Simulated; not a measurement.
# Ir3Ru2: a closer look at a trial structure, part 2 of 3

The task, for Ir3Ru2: compute bands, density of states and charges, tighten the relaxation and test it by its phonons.

DFT PBE, scalar-relativistic, plane waves, PAW.

### 5 A stricter relaxation, on the response runs' mesh and smearing

Contents of input.yaml:

```yaml
crystal:
  lattice:
    - [2.7393230722, 0.0, 0.0]
    - [-1.3696615361, 2.3723233697, 0.0]
    - [0.0, 0.0, 21.8989873914]
  atoms:
    - { symbol: Ru, position: [0.3333333333, 0.6666666667, 0.151440172] }
    - { symbol: Ru, position: [0.3333333333, 0.6666666667, 0.7529625432] }
    - { symbol: Ru, position: [0.6666666667, 0.3333333333, 0.2470374568] }
    - { symbol: Ru, position: [0.6666666667, 0.3333333333, 0.848559828] }
    - { symbol: Ir, position: [0.3333333333, 0.6666666667, 0.948054221] }
    - { symbol: Ir, position: [0.3333333333, 0.6666666667, 0.3461899901] }
    - { symbol: Ir, position: [0.3333333333, 0.6666666667, 0.551007461] }
    - { symbol: Ir, position: [0.6666666667, 0.3333333333, 0.051945779] }
    - { symbol: Ir, position: [0.6666666667, 0.3333333333, 0.448992539] }
    - { symbol: Ir, position: [0.6666666667, 0.3333333333, 0.6538100099] }
basis:
  ecutwfc: 420
kpoints:
  mp_grid: { grid: [18, 18, 2] }
hamiltonian:
  xc: pbe
scf:
  occupations: { method: fermi_dirac, width: 0.15 }
output:
  forces: true
  stress: true
  eigenvalues: true
relax:
  adjacent_minimum: "off"
  f_tol: 0.001
  max_steps: 60
  cell: { stress_tol: 0.01 }
```

Started as:

```bash
dft run input.yaml --threads 4 --pin off --max-ram 8192MiB --backend cpu --events-out ev --progress --plain --runs-dir out
```

Standard output:

```text
Warning: RAYON_NUM_THREADS=4 ignored (pool sized by the plan → 4); use --threads N
band count auto-derived: 101 (N_el = 166.0; filled up to band 83; 100 by the electrons, moments and atoms)
[... 9 set-up lines as earlier in the session ...]
Crystal: 10 atoms, lattice volume = 142.312 Å³
Basis set: ecut = 420 eV, 2791 PW (Γ), exchange–correlation on 40×40×300 points (8 copies of the dense FFT grid, shifted against one another)
Bands: 101, of which v1, the nominal top of the filled ones, is band 83 counted from 1 (82 counted from 0)
[... 2 set-up lines as earlier in the session ...]
k-points: 74 of 648
[... 8 set-up lines as earlier in the session ...]
SCF iter   1: F=—  HF=-95126.981692 eV  |F-HF|=—  |Δ(HF+E_count)|=         —  Δρ=9.45e-3  dr2=6.10e-1  ethr=1.77e-3  ⟨swp⟩=5.0  Hψ=23268  notcnv=0  defer=21
preconditioner: auto → Kerker (q_TF=auto, 2.799 Å⁻¹)  [metal: Δε(μ)=0.007 eV  Ē_g=6.308 eV  σ=0.150 eV  W_gap=0.01  n_scr=60 (ndim 8)  ℏωp=28.9 eV  f_vac=0.000  D(μ)=9.99/eV (n_scr^D=126)]
SCF iter   2: F=—  HF=-95126.992823 eV  |F-HF|=—  |Δ(HF+E_count)|=   1.11e-2  Δρ=5.47e-3  dr2=2.42e-1  ethr=3.67e-4  ⟨swp⟩=1.0  Hψ=8658  notcnv=0  defer=21
SCF iter   3: F=—  HF=-95126.994360 eV  |F-HF|=—  |Δ(HF+E_count)|=   1.54e-3  Δρ=6.84e-4  dr2=5.50e-3  ethr=1.46e-4  ⟨swp⟩=1.0  Hψ=7433  notcnv=0  defer=21
SCF iter   4: F=—  HF=-95126.994039 eV  |F-HF|=—  |Δ(HF+E_count)|=   3.21e-4  Δρ=2.35e-4  dr2=9.30e-4  ethr=3.32e-6  ⟨swp⟩=1.1  Hψ=7441  notcnv=0  defer=21
SCF iter   5: F=—  HF=-95126.994025 eV  |F-HF|=—  |Δ(HF+E_count)|=   1.40e-5  Δρ=9.51e-5  dr2=1.85e-5  ethr=5.60e-7  ⟨swp⟩=1.0  Hψ=7433  notcnv=0  defer=21
SCF iter   6: F=—  HF=-95126.994017 eV  |F-HF|=—  |Δ(HF+E_count)|=   8.04e-6  Δρ=2.15e-5  dr2=2.59e-6  ethr=1.11e-8  ⟨swp⟩=2.0  Hψ=12898  notcnv=0  defer=21
SCF iter   7: F=—  HF=-95126.994017 eV  |F-HF|=—  |Δ(HF+E_count)|=   3.32e-8  Δρ=5.11e-6  dr2=1.28e-7  ethr=1.56e-9  ⟨swp⟩=1.0  Hψ=7433  notcnv=0  defer=21
SCF iter   8: F=-95126.994017 eV  HF=-95126.994017 eV  |F-HF|=1.26e-8  |Δ(HF+E_count)|=   2.10e-9  Δρ=1.39e-6  dr2=1.41e-8  ethr=6.02e-11  ⟨swp⟩=4.9  Hψ=20846  notcnv=0
SCF 1 converged in 8 iterations: F = -95126.994017 eV  dr2 = 1.41e-8
relax step   1: F+E_penalty+E_count = -95126.99401707 eV  Δ(F+E_penalty+E_count) = +0.000e0 eV  max|allowed force component| = 5.931e-2 eV/Å  Δτ_max = 0.0000 Å  P = +0.640 GPa  Ω = 142.312 Å³  (8 SCF iters, dr2 threshold 1.00e-7 eV, accepted)
Crystal: 10 atoms, lattice volume = 143.014 Å³
Basis set: ecut = 420 eV, 2803 PW (Γ), exchange–correlation on 40×40×300 points (8 copies of the dense FFT grid, shifted against one another)
Initial density: handed on by an earlier stage of this run
Initial wavefunctions: those handed on with the density
iter 1 solved again at ethr=1.77e-6 eV; its pass at ethr=3.10e-3 eV (dr2=2.94e-3 eV) is discarded
SCF iter   1: F=—  HF=-95126.993205 eV  |F-HF|=—  |Δ(HF+E_count)|=         —  Δρ=8.81e-4  dr2=3.02e-3  ethr=1.77e-6  ⟨swp⟩=2.2  Hψ=28457  notcnv=0
preconditioner: auto → Kerker (q_TF=auto, 2.797 Å⁻¹)  [metal: Δε(μ)=0.003 eV  Ē_g=6.268 eV  σ=0.150 eV  W_gap=0.00  n_scr=60 (ndim 8)  ℏωp=28.8 eV  f_vac=0.000  D(μ)=10.09/eV (n_scr^D=126)]
SCF iter   2: F=—  HF=-95126.993071 eV  |F-HF|=—  |Δ(HF+E_count)|=   1.34e-4  Δρ=5.21e-4  dr2=1.27e-3  ethr=1.77e-6  ⟨swp⟩=1.0  Hψ=7474  notcnv=0
SCF iter   3: F=—  HF=-95126.992993 eV  |F-HF|=—  |Δ(HF+E_count)|=   7.78e-5  Δρ=6.04e-5  dr2=4.61e-5  ethr=7.65e-7  ⟨swp⟩=1.0  Hψ=7475  notcnv=0
SCF iter   4: F=—  HF=-95126.993011 eV  |F-HF|=—  |Δ(HF+E_count)|=   1.83e-5  Δρ=2.39e-5  dr2=5.37e-6  ethr=2.78e-8  ⟨swp⟩=1.0  Hψ=7475  notcnv=0
iter 5 did not close the SCF: its close was put off for the readings that it lacked (scf_convergence_deferred on its scf_iter line)
SCF iter   5: F=-95126.993011 eV  HF=-95126.993011 eV  |F-HF|=5.42e-7  |Δ(HF+E_count)|=   1.39e-7  Δρ=6.28e-6  dr2=5.70e-7  ethr=3.24e-9  ⟨swp⟩=1.0  Hψ=7474  notcnv=0
SCF iter   6: F=-95126.993011 eV  HF=-95126.993011 eV  |F-HF|=2.76e-9  |Δ(HF+E_count)|=   2.28e-8  Δρ=1.85e-6  dr2=5.00e-9  ethr=3.44e-10  ⟨swp⟩=2.0  Hψ=21337  notcnv=0
SCF 2 converged in 6 iterations: F = -95126.993011 eV  dr2 = 5.00e-9
relax step   2: F+E_penalty+E_count = -95126.99301110 eV  Δ(F+E_penalty+E_count) = +1.006e-3 eV  max|allowed force component| = 2.983e-2 eV/Å  Δτ_max = 0.0089 Å  P = -0.994 GPa  Ω = 143.014 Å³  energy of the carried Pulay correction = -3.380e-4 eV  (6 SCF iters, dr2 threshold 1.00e-6 eV, rejected (line search))
Crystal: 10 atoms, lattice volume = 142.587 Å³
iter 1 solved again at ethr=5.43e-7 eV; its pass at ethr=3.10e-3 eV (dr2=9.01e-4 eV) is discarded
SCF iter   1: F=—  HF=-95126.994880 eV  |F-HF|=—  |Δ(HF+E_count)|=         —  Δρ=5.14e-4  dr2=9.58e-4  ethr=5.43e-7  ⟨swp⟩=2.3  Hψ=27636  notcnv=0
preconditioner: auto → Kerker (q_TF=auto, 2.798 Å⁻¹)  [metal: Δε(μ)=0.004 eV  Ē_g=6.293 eV  σ=0.150 eV  W_gap=0.01  n_scr=60 (ndim 8)  ℏωp=28.8 eV  f_vac=0.000  D(μ)=10.02/eV (n_scr^D=126)]
SCF iter   2: F=—  HF=-95126.994824 eV  |F-HF|=—  |Δ(HF+E_count)|=   5.58e-5  Δρ=3.04e-4  dr2=4.01e-4  ethr=5.43e-7  ⟨swp⟩=1.0  Hψ=7474  notcnv=0
SCF iter   3: F=—  HF=-95126.994793 eV  |F-HF|=—  |Δ(HF+E_count)|=   3.05e-5  Δρ=3.58e-5  dr2=1.46e-5  ethr=2.42e-7  ⟨swp⟩=1.0  Hψ=7475  notcnv=0
SCF iter   4: F=—  HF=-95126.994809 eV  |F-HF|=—  |Δ(HF+E_count)|=   1.55e-5  Δρ=1.34e-5  dr2=1.77e-6  ethr=8.77e-9  ⟨swp⟩=1.0  Hψ=7475  notcnv=0
SCF iter   5: F=—  HF=-95126.994802 eV  |F-HF|=—  |Δ(HF+E_count)|=   6.48e-6  Δρ=3.79e-6  dr2=1.92e-7  ethr=1.07e-9  ⟨swp⟩=1.0  Hψ=7474  notcnv=0
SCF iter   6: F=—  HF=-95126.994802 eV  |F-HF|=—  |Δ(HF+E_count)|=   7.87e-9  Δρ=1.07e-6  dr2=1.37e-9  ethr=1.16e-10  ⟨swp⟩=1.0  Hψ=7474  notcnv=0
SCF iter   7: F=—  HF=-95126.994802 eV  |F-HF|=—  |Δ(HF+E_count)|=  2.18e-10  Δρ=3.28e-7  dr2=3.59e-10  ethr=1.00e-12  ⟨swp⟩=2.0  Hψ=13228  notcnv=0
SCF iter   8: F=—  HF=-95126.994802 eV  |F-HF|=—  |Δ(HF+E_count)|=  1.46e-11  Δρ=9.07e-8  dr2=3.20e-11  ethr=1.00e-12  ⟨swp⟩=1.0  Hψ=7474  notcnv=0
SCF iter   9: F=-95126.994802 eV  HF=-95126.994802 eV  |F-HF|=1.46e-11  |Δ(HF+E_count)|=  1.46e-11  Δρ=2.75e-8  dr2=1.54e-12  ethr=1.00e-12  ⟨swp⟩=5.0  Hψ=28385  notcnv=0
SCF 3 converged in 9 iterations: F = -95126.994802 eV  dr2 = 1.54e-12
relax step   3: F+E_penalty+E_count = -95126.99480239 eV  Δ(F+E_penalty+E_count) = -7.853e-4 eV  max|allowed force component| = 5.498e-3 eV/Å  Δτ_max = 0.0044 Å  P = -0.013 GPa  Ω = 142.587 Å³  energy of the carried Pulay correction = -1.328e-4 eV  (9 SCF iters, accepted)
[... 12 lines left out ...]
relax step   4: F+E_penalty+E_count = -95126.99480749 eV  Δ(F+E_penalty+E_count) = -5.103e-6 eV  max|allowed force component| = 1.900e-3 eV/Å  Δτ_max = 0.0002 Å  P = -0.002 GPa  Ω = 142.583 Å³  energy of the carried Pulay correction = -1.306e-4 eV  (6 SCF iters, dr2 threshold 1.89e-9 eV, accepted)
[... 16 lines left out ...]
relax step   5: F+E_penalty+E_count = -95126.99480837 eV  Δ(F+E_penalty+E_count) = -8.763e-7 eV  max|allowed force component| = 3.530e-5 eV/Å  Δτ_max = 0.0001 Å  P = -0.000 GPa  Ω = 142.582 Å³  energy of the carried Pulay correction = -1.301e-4 eV  (8 SCF iters, dr2 threshold 2.26e-10 eV, accepted)
Initial wavefunctions: pseudopotential atomic-orbital guess (no wavefunctions were taken with the density)
iter 1 solved again at ethr=3.90e-8 eV; its pass at ethr=3.10e-3 eV (dr2=6.47e-5 eV) is discarded
SCF iter   1: F=—  HF=-95126.994959 eV  |F-HF|=—  |Δ(HF+E_count)|=         —  Δρ=1.38e-5  dr2=1.93e-8  ethr=3.90e-8  ⟨swp⟩=3.3  Hψ=43909  notcnv=0
SCF iter   2: F=—  HF=-95126.994962 eV  |F-HF|=—  |Δ(HF+E_count)|=   2.76e-6  Δρ=7.14e-6  dr2=5.04e-9  ethr=1.16e-11  ⟨swp⟩=3.0  Hψ=16287  notcnv=0
SCF iter   3: F=—  HF=-95126.994962 eV  |F-HF|=—  |Δ(HF+E_count)|=   9.31e-8  Δρ=1.41e-6  dr2=2.12e-10  ethr=3.03e-12  ⟨swp⟩=2.1  Hψ=8253  notcnv=0
SCF iter   4: F=—  HF=-95126.994962 eV  |F-HF|=—  |Δ(HF+E_count)|=   3.48e-9  Δρ=4.91e-8  dr2=7.84e-12  ethr=1.00e-12  ⟨swp⟩=1.0  Hψ=7474  notcnv=0
SCF iter   5: F=—  HF=-95126.994962 eV  |F-HF|=—  |Δ(HF+E_count)|=  1.46e-11  Δρ=1.78e-8  dr2=4.59e-12  ethr=1.00e-12  ⟨swp⟩=1.0  Hψ=7474  notcnv=0
iter 6 did not close the SCF: its close was put off for the readings that it lacked (scf_convergence_deferred on its scf_iter line)
SCF iter   6: F=-95126.994962 eV  HF=-95126.994962 eV  |F-HF|=1.46e-11  |Δ(HF+E_count)|=    0.00e0  Δρ=1.55e-8  dr2=3.83e-13  ethr=1.00e-12  ⟨swp⟩=1.0  Hψ=7474  notcnv=0
iter 7 did not close the SCF: its close was put off for the readings that it lacked (scf_convergence_deferred on its scf_iter line)
SCF iter   7: F=-95126.994962 eV  HF=-95126.994962 eV  |F-HF|=0.00e0  |Δ(HF+E_count)|=  1.46e-11  Δρ=7.37e-9  dr2=2.13e-13  ethr=1.00e-12  ⟨swp⟩=1.0  Hψ=7474  notcnv=0
iter 8 did not close the SCF: its close was put off for the readings that it lacked (scf_convergence_deferred on its scf_iter line)
SCF iter   8: F=-95126.994962 eV  HF=-95126.994962 eV  |F-HF|=0.00e0  |Δ(HF+E_count)|=  2.91e-11  Δρ=1.93e-9  dr2=7.94e-15  ethr=1.00e-12  ⟨swp⟩=1.0  Hψ=7474  notcnv=0
iter 9 did not close the SCF: its close was put off for the readings that it lacked (scf_convergence_deferred on its scf_iter line)
SCF iter   9: F=-95126.994962 eV  HF=-95126.994962 eV  |F-HF|=1.46e-11  |Δ(HF+E_count)|=  2.91e-11  Δρ=8.42e-10  dr2=1.34e-15  ethr=1.00e-12  ⟨swp⟩=1.0  Hψ=7474  notcnv=0
SCF iter  10: F=-95126.994962 eV  HF=-95126.994962 eV  |F-HF|=4.37e-11  |Δ(HF+E_count)|=  2.91e-11  Δρ=1.73e-10  dr2=2.66e-17  ethr=1.00e-12  ⟨swp⟩=2.0  Hψ=16760  notcnv=0
SCF 6 converged in 10 iterations: F = -95126.994962 eV  dr2 = 2.66e-17
relax step   6: F+E_penalty+E_count = -95126.99496180 eV  Δ(F+E_penalty+E_count) = -1.534e-4 eV  max|allowed force component| = 3.572e-5 eV/Å  Δτ_max = 0.0000 Å  P = -0.002 GPa  Ω = 142.582 Å³  stress off target by 3.69e-3 GPa  SCF on the basis re-selected at this cell (its energy is not comparable with the rows above)  (10 SCF iters)
basis re-selected at this cell: Δ(F+E_penalty+E_count) = -1.534e-4 eV, ΔP = -0.002 GPa vs the last step (what re-selecting the basis moved, of the pressure what is left beyond the Pulay correction that the steps carried, after the strain that the cell walked since its last selection, with what the two solves' SCF thresholds leave and, on support functions, any second-order correction that the steps lacked; it is no measure of the basis error at this ecutwfc). This SCF's stress stands 3.69e-3 GPa from its target on what of the cell is left free (relax.cell.stress_tol is 1.00e-2 GPa) and its largest allowed force component is 3.57e-5 eV/Å (relax.f_tol is 1.00e-3 eV/Å): within both
SCF converged after 10 iterations
Free energy (F): -95126.994962 eV
Harris-Foulkes:  -95126.994962 eV  (|F-HF|=4.37e-11)
Internal energy: -95126.247501 eV  (E = F + TS)
E sigma→0 (E₀):  -95126.621231 eV
Entropy (-TS):   -0.747461 eV (-74.746 meV/atom)
Fermi energy:    24.285864 eV
--- Per-component energies (eV) ---
  E_band       = -814.317266
  E_kinetic    = 5788.394621
  E_local      = -11691.250657  (includes V_loc(G=0)·N_el)
  E_nonlocal   = 1807.363090
  E_hartree    = 4156.574797
  E_xc         = -2368.376527
  E_vxc        = -2755.328518  (∫ρ·V_xc dr)
  E_paw        = -69182.567395  (= ΣΔE_a)
  E_vpaw       = -2276.645032  (= ΣTr[D̂ρ^β])
  E_aug_tail   = -0.000365  (compensation charges beyond the density's cutoff)
  E_ewald      = -23636.385066
  E_smearing   = -0.747461  (= −TS)
  E_closure    = -0.000000  (closes the sum)
  Σ components = -95126.994962   (vs F -95126.994962, Δ=0.00e0)
--- Forces (eV/Å), atoms counted from 1 ---
  atom   1  Ru     0.00000000    -0.00000000     0.00000388
  atom   2  Ru     0.00000000    -0.00000000     0.00000637
  atom   3  Ru     0.00000000     0.00000000    -0.00000637
  atom   4  Ru    -0.00000000     0.00000000    -0.00000388
  atom   5  Ir     0.00000000    -0.00000000    -0.00001070
  atom   6  Ir     0.00000000    -0.00000000     0.00001895
  atom   7  Ir     0.00000000    -0.00000000    -0.00003572
  atom   8  Ir    -0.00000000     0.00000000     0.00001070
  atom   9  Ir     0.00000000     0.00000000     0.00003572
  atom  10  Ir    -0.00000000     0.00000000    -0.00001895
  max |Σ_I F_I| component: 4.16e-17 eV/Å
--- Stress (GPa, compression-positive) ---
       -0.003688       0.000000      -0.000000
        0.000000      -0.003688       0.000000
       -0.000000       0.000000       0.000686
  P = ⅓ Tr σ = -0.0022 GPa (-0.022 kbar)
--- Band table (eV; the first three rows and the last of 74) ---
  k-point 0: bands = ["-68.5334", "-68.5291", "-68.5026", "-68.4777", "-68.4759", "-68.4509", "-48.9816", "-48.9816", "-48.8686", "-48.8686", "-25.6902", "-25.5277", "-25.5212", "-25.3201", "-25.1972", "-25.1395", "-25.1395", "-25.1252", "-25.1252", "-25.1234", "-25.0919", "-25.0919", "-25.0808", "-25.0808", "-25.0551", "-25.0551", "-25.0367", "-25.0367", "-19.2706", "-19.2702", "-18.6740", "-18.6735", "-18.5732", "-18.5732", "-18.5732", "-18.5732", "-18.4745", "-18.4745", "-18.4745", "-18.4745", "13.7694", "14.3366", "14.7162", "15.8146", "15.9686", "16.3742", "17.3069", "17.3869", "17.9696", "18.0008", "20.2287", "20.2549", "20.4224", "20.5316", "20.5316", "20.5586", "20.5586", "20.6197", "20.6197", "20.7389", "20.7389", "20.8463", "20.8463", "20.8560", "21.0254", "21.0254", "21.0517", "21.3643", "21.3643", "21.3779", "21.3779", "21.4955", "21.6517", "21.8067", "21.8067", "21.8828", "21.8828", "22.2769", "22.2769", "22.7378", "22.7861", "22.7861", "22.8235", "22.8235", "23.3543", "23.7318", "23.7318", "23.7388", "23.7388", "24.4467", "24.4467", "24.4818", "24.5313", "24.5313", "24.7372", "24.7372", "25.0651", "25.0651", "25.0903", "25.0903", "32.1696"]
  k-point 1: bands = ["-68.5334", "-68.5291", "-68.5026", "-68.4777", "-68.4759", "-68.4509", "-48.9816", "-48.9816", "-48.8686", "-48.8686", "-25.6902", "-25.5277", "-25.5212", "-25.3201", "-25.1972", "-25.1395", "-25.1395", "-25.1252", "-25.1252", "-25.1234", "-25.0919", "-25.0919", "-25.0808", "-25.0808", "-25.0551", "-25.0551", "-25.0367", "-25.0367", "-19.2706", "-19.2702", "-18.6740", "-18.6735", "-18.5732", "-18.5732", "-18.5732", "-18.5732", "-18.4745", "-18.4745", "-18.4745", "-18.4745", "13.7715", "14.3192", "14.7459", "15.7281", "16.0506", "16.3662", "17.3096", "17.3907", "17.9521", "18.0102", "20.2297", "20.2791", "20.3996", "20.5274", "20.5274", "20.5582", "20.5582", "20.6421", "20.6421", "20.6525", "20.7068", "20.7068", "20.8609", "20.8609", "21.0314", "21.0314", "21.3059", "21.3592", "21.3592", "21.3692", "21.3692", "21.5245", "21.8179", "21.8179", "21.8757", "21.8757", "21.9604", "22.0557", "22.3844", "22.3844", "22.4847", "22.4847", "23.2377", "23.2377", "23.2875", "23.2875", "23.9048", "24.1085", "24.1085", "24.2160", "24.2182", "24.2182", "24.6375", "24.6375", "24.7179", "24.7179", "25.0703", "25.0703", "25.0844", "25.0844", "32.4089"]
  k-point 2: bands = ["-68.5320", "-68.5279", "-68.5015", "-68.4768", "-68.4745", "-68.4499", "-48.9782", "-48.9782", "-48.8667", "-48.8667", "-25.6846", "-25.5254", "-25.5172", "-25.3223", "-25.1996", "-25.1571", "-25.1445", "-25.1400", "-25.1331", "-25.1296", "-25.0983", "-25.0956", "-25.0950", "-25.0854", "-25.0708", "-25.0582", "-25.0533", "-25.0402", "-19.2653", "-19.2649", "-18.6860", "-18.6856", "-18.5824", "-18.5824", "-18.5792", "-18.5792", "-18.4935", "-18.4935", "-18.4780", "-18.4780", "13.8869", "14.4530", "14.8306", "15.9296", "16.0833", "16.4868", "17.4055", "17.4883", "18.0569", "18.0902", "20.1526", "20.1956", "20.3489", "20.4306", "20.4634", "20.5257", "20.6142", "20.6242", "20.6316", "20.6455", "20.7049", "20.8270", "20.8559", "20.8810", "20.9292", "21.1081", "21.1153", "21.3016", "21.4152", "21.4307", "21.4533", "21.4585", "21.6027", "21.6948", "21.8732", "21.8773", "21.9567", "22.1647", "22.2092", "22.5096", "22.7496", "22.7603", "22.7769", "22.8041", "23.0635", "23.5793", "23.7092", "23.7162", "23.7792", "23.8099", "24.4563", "24.5313", "24.6577", "24.6722", "24.7610", "25.0998", "25.1171", "25.1656", "25.5004", "25.9799", "32.1612"]
  k-point 73: bands = ["-68.4821", "-68.4821", "-68.4529", "-68.4529", "-68.4201", "-68.4201", "-48.8277", "-48.8277", "-48.8194", "-48.8194", "-25.5818", "-25.5818", "-25.5608", "-25.5205", "-25.5127", "-25.5127", "-25.4855", "-25.4830", "-25.4830", "-25.4590", "-25.3941", "-25.3937", "-25.3188", "-25.3188", "-25.2339", "-25.2339", "-25.2230", "-25.2230", "-19.1203", "-19.1203", "-19.1189", "-19.1189", "-19.0793", "-19.0793", "-18.8751", "-18.8751", "-18.7370", "-18.7370", "-18.7302", "-18.7302", "17.9954", "18.2263", "18.4359", "18.4359", "18.5933", "18.7718", "18.7718", "18.7877", "18.7877", "18.8339", "19.2025", "19.2025", "19.2580", "19.2580", "19.3486", "19.3764", "19.5505", "19.6533", "20.0906", "20.1454", "20.2830", "20.2830", "20.7719", "20.7719", "20.7964", "20.7964", "21.0125", "21.0125", "21.0296", "21.0296", "21.9140", "22.0144", "22.0741", "22.4709", "22.8068", "22.9320", "23.3366", "23.4990", "24.4290", "24.4290", "24.6495", "24.6495", "24.6879", "24.6879", "24.7710", "24.9629", "25.0926", "25.0926", "25.1115", "25.1115", "29.1083", "29.1083", "29.5952", "29.5952", "30.1399", "30.1399", "30.7338", "30.8719", "31.1951", "31.1951", "31.7322"]
--- Relaxed structure (5 steps of the walk, 4 accepted, 1 SCFs on fresh bases) ---
  F+E_penalty+E_count = -95126.99496180 eV   max|allowed force component| = 3.572e-5 eV/Å   (the final SCF, on the basis selected at the relaxed cell)
  cell:  # Å, volume = 142.5819 Å³
    - [2.7406201958844862, 2.6945866935411545e-34, 4.3259093096348612e-19]
    - [-1.3703100979422431, 2.3734467117606495, -2.1629546548174959e-19]
    - [3.458264356964373e-18, -2.585041019100669e-32, 21.919767063648262]
  atoms:
    - { symbol: Ru, position: [0.3333333333333333, 0.6666666666666666, 0.1512298250264298] }
    - { symbol: Ru, position: [0.3333333333333333, 0.6666666666666666, 0.7529860214166761] }
    - { symbol: Ru, position: [0.6666666666666666, 0.3333333333333333, 0.2470139785833238] }
    - { symbol: Ru, position: [0.6666666666666666, 0.3333333333333333, 0.8487701749735702] }
    - { symbol: Ir, position: [0.3333333333333333, 0.6666666666666666, 0.9481677988705011] }
    - { symbol: Ir, position: [0.3333333333333333, 0.6666666666666666, 0.3462346853097422] }
    - { symbol: Ir, position: [0.3333333333333333, 0.6666666666666666, 0.5509924326837446] }
    - { symbol: Ir, position: [0.6666666666666666, 0.3333333333333333, 0.051832201129499045] }
    - { symbol: Ir, position: [0.6666666666666666, 0.3333333333333333, 0.44900756731625535] }
    - { symbol: Ir, position: [0.6666666666666666, 0.3333333333333333, 0.6537653146902579] }
```

Run time: 85 s. Hardware: 4 threads of Arm Neoverse V2, shared host; peak memory 1.1 GiB.

Step by step:

```
step  E - E(step 1) (eV/cell)  largest force component (eV/Å)  pressure (GPa)  volume (Å³)
   1                   0.0000                          0.0593            0.64       142.31
   2                   0.0010                          0.0298           -0.99       143.01
   3                  -0.0008                          0.0055           -0.01       142.59
   4                  -0.0008                          0.0019            0.00       142.58
   5                  -0.0008                          0.0000            0.00       142.58
   6                  -0.0009                          0.0000            0.00       142.58
```

Step 1 is the start. Step 6 repeats the geometry before it on a plane-wave basis chosen anew for that cell, so its energy need not be comparable with the rows above. Step 2 was tried and not accepted.

|  | before | after | change |
| --- | --- | --- | --- |
| a (Å) | 2.739 | 2.741 | 0.0 % |
| b (Å) | 2.739 | 2.741 | 0.0 % |
| c (Å) | 21.899 | 21.920 | +0.1 % |
| volume (Å³/atom) | 14.23 | 14.26 | +0.2 % |
| shortest distance (Å) | 2.624 | 2.629 | +0.2 % |
| space group (0.01 Å) | P-3m1 | P-3m1 | same |

The run keeps the 12 symmetry operations of the start, so it could not have lowered the symmetry.

(Continued in part 3 of 3.)
